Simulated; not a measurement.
Predict the output of the script below (unnamed code's Python interface).

`scan.py`
```python
"""Potential curve of CH5B2F along one bond."""

import dft as az
import numpy as np

GEOMETRY = """
B    -0.14830    1.21660   -0.91840
B     0.39350   -0.20030   -0.41300
C    -0.15250   -0.83430    0.93290
F     1.46360   -0.87710   -1.20690
H     0.19360    1.72410   -1.95940
H    -1.00840    1.84800   -0.29020
H    -1.18790   -1.00330    0.89040
H     0.14010   -0.13170    1.78300
H     0.39470   -1.78830    1.16450
"""

mol = az.Crystal.molecule()
for line in GEOMETRY.strip().splitlines():
    symbol, *xyz = line.split()
    mol = mol.atom(symbol, [float(v) for v in xyz])

symbols = [site.symbol for site in mol.cartesian_sites]
start = np.array([site.position_ang for site in mol.cartesian_sites])
axis = (start[0] - start[1]) / np.linalg.norm(start[0] - start[1])
moving = [0, 4, 5]
lengths, energies = [1.36, 1.47, 1.6, 1.76, 2.0, 2.4, 2.88, 3.52], []
for length in lengths:
    xyz = start.copy()
    xyz[moving] += (length - np.linalg.norm(start[0] - start[1])) * axis
    point = az.Crystal.molecule()
    for symbol, place in zip(symbols, xyz):
        point = point.atom(symbol, place.tolist())
    job = point.calculation()
    job = job.basis(gaussian="def2-SVP")
    job = job.functional("pbe0")
    job = job.spin("collinear")
    rep = job.run(threads=1, pin="off").report
    energies.append(rep["free_energy_ev"])
    print(f"r = {length:6.3f} A  E = {energies[-1]:.5f} eV  <S^2> = {abs(rep['mean_field']['state']['spin_squared']):.3f}")

print("energy above the lowest point (eV):", [round(e - min(energies), 3) for e in energies])
```

Output of `python scan.py`:
```text
r =  1.360 A  E = -5175.48451 eV  <S^2> = 0.000
r =  1.470 A  E = -5176.77407 eV  <S^2> = 0.000
r =  1.600 A  E = -5177.50535 eV  <S^2> = 0.000
r =  1.760 A  E = -5177.70582 eV  <S^2> = 0.000
r =  2.000 A  E = -5177.29480 eV  <S^2> = 0.000
r =  2.400 A  E = -5176.03731 eV  <S^2> = 0.000
r =  2.880 A  E = -5174.59391 eV  <S^2> = 0.000
r =  3.520 A  E = -5173.66658 eV  <S^2> = 0.764
energy above the lowest point (eV): [2.221, 0.932, 0.2, 0.0, 0.411, 1.669, 3.112, 4.039]
```

Total energies depend on the basis set; only differences at equal settings carry meaning. The rest of the molecule is held rigid at a force-field or estimated start geometry, and the basis set is modest; single-reference methods fail as a bond breaks. The expectation value of S² is noticeably off S(S+1) in at least one run, so that state is spin-contaminated. Finished in 34 s on 1 thread of Intel(R) Xeon(R) Platinum 8259CL CPU @ 2.50GHz (Skylake/Cascade Lake), with other jobs on the host, peak memory 0.34 GiB.
